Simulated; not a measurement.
## C3H8Si, SMILES CC(C)[SiH]: vertical energies of changing the electron count, step by step

Computed with the Python package of the program (0.2.0).

Notebook, run cell by cell (the value of a cell's last expression is shown):

**Cell 1**
```python
import dft
from ase import Atoms
```

**Cell 2**
```python
def total_energy(molecule, charge=0, unpaired=0):
    calc = (
        molecule.calculation()
        .basis(gaussian="def2-SVPD")
        .functional("PBE0", dispersion="d3bj")
    )
    if charge:
        calc = calc.charge(charge)
    if unpaired:
        calc = calc.spin("collinear", total=unpaired)
    return calc.run(threads=1, backend="cpu").report["free_energy_ev"]
```

**Cell 3**
```python
atoms = Atoms(["C", "C", "C", "Si", "H", "H", "H", "H", "H", "H", "H", "H"], positions=[
    [-0.1116, 0.7943, -1.0168],
    [-0.0365, -0.4979, -0.2828],
    [0.873, -0.3241, 0.9061],
    [-1.6365, -1.2368, 0.1824],
    [-0.7691, 0.7264, -1.95],
    [-0.6219, 1.626, -0.4021],
    [0.852, 1.2071, -1.3345],
    [0.4765, -1.1941, -0.9741],
    [0.5045, 0.4006, 1.6932],
    [1.0726, -1.2778, 1.4582],
    [1.874, 0.048, 0.6186],
    [-2.3999, -0.3268, 1.1359],
])
geometry = dft.Crystal.molecule_from_ase(atoms)

# total-energy differences at one geometry
parent = total_energy(geometry, 0, 0)
cation = total_energy(geometry, 1, 1)
print(f"E(N)   = {parent:.5f} eV")
print(f"E(N-1) = {cation:.5f} eV  (1 unpaired)")
print(f"vertical ionisation energy {cation - parent:.3f} eV")
anion = total_energy(geometry, -1, 1)
print(f"E(N+1) = {anion:.5f} eV  (1 unpaired)")
print(f"vertical electron affinity {parent - anion:.3f} eV" + ("" if anion < parent else " (unbound in this basis)"))
print(f"fundamental gap IP - EA = {cation + anion - 2 * parent:.3f} eV")
```
Output:
```text
E(N)   = -11105.12041 eV
E(N-1) = -11097.34511 eV  (1 unpaired)
vertical ionisation energy 7.775 eV
E(N+1) = -11105.87397 eV  (1 unpaired)
vertical electron affinity 0.754 eV
fundamental gap IP - EA = 7.022 eV
```

At this unrelaxed geometry removing an electron costs 7.78 eV and adding one releases 0.75 eV.

What to keep in mind:
- Total energies depend on the basis set; only differences at equal settings carry meaning.
- The geometry is a force-field or estimated start, not a minimum of this method, and the basis set is short of its limit. All parts are taken at fixed geometry, without zero-point energy. At an unrelaxed start these energies can be a whole eV from those at the minimum, and a small affinity can change sign.
- It ran for 26 s on 1 thread of Arm Neoverse V1 (shared host), peak memory 0.46 GiB.
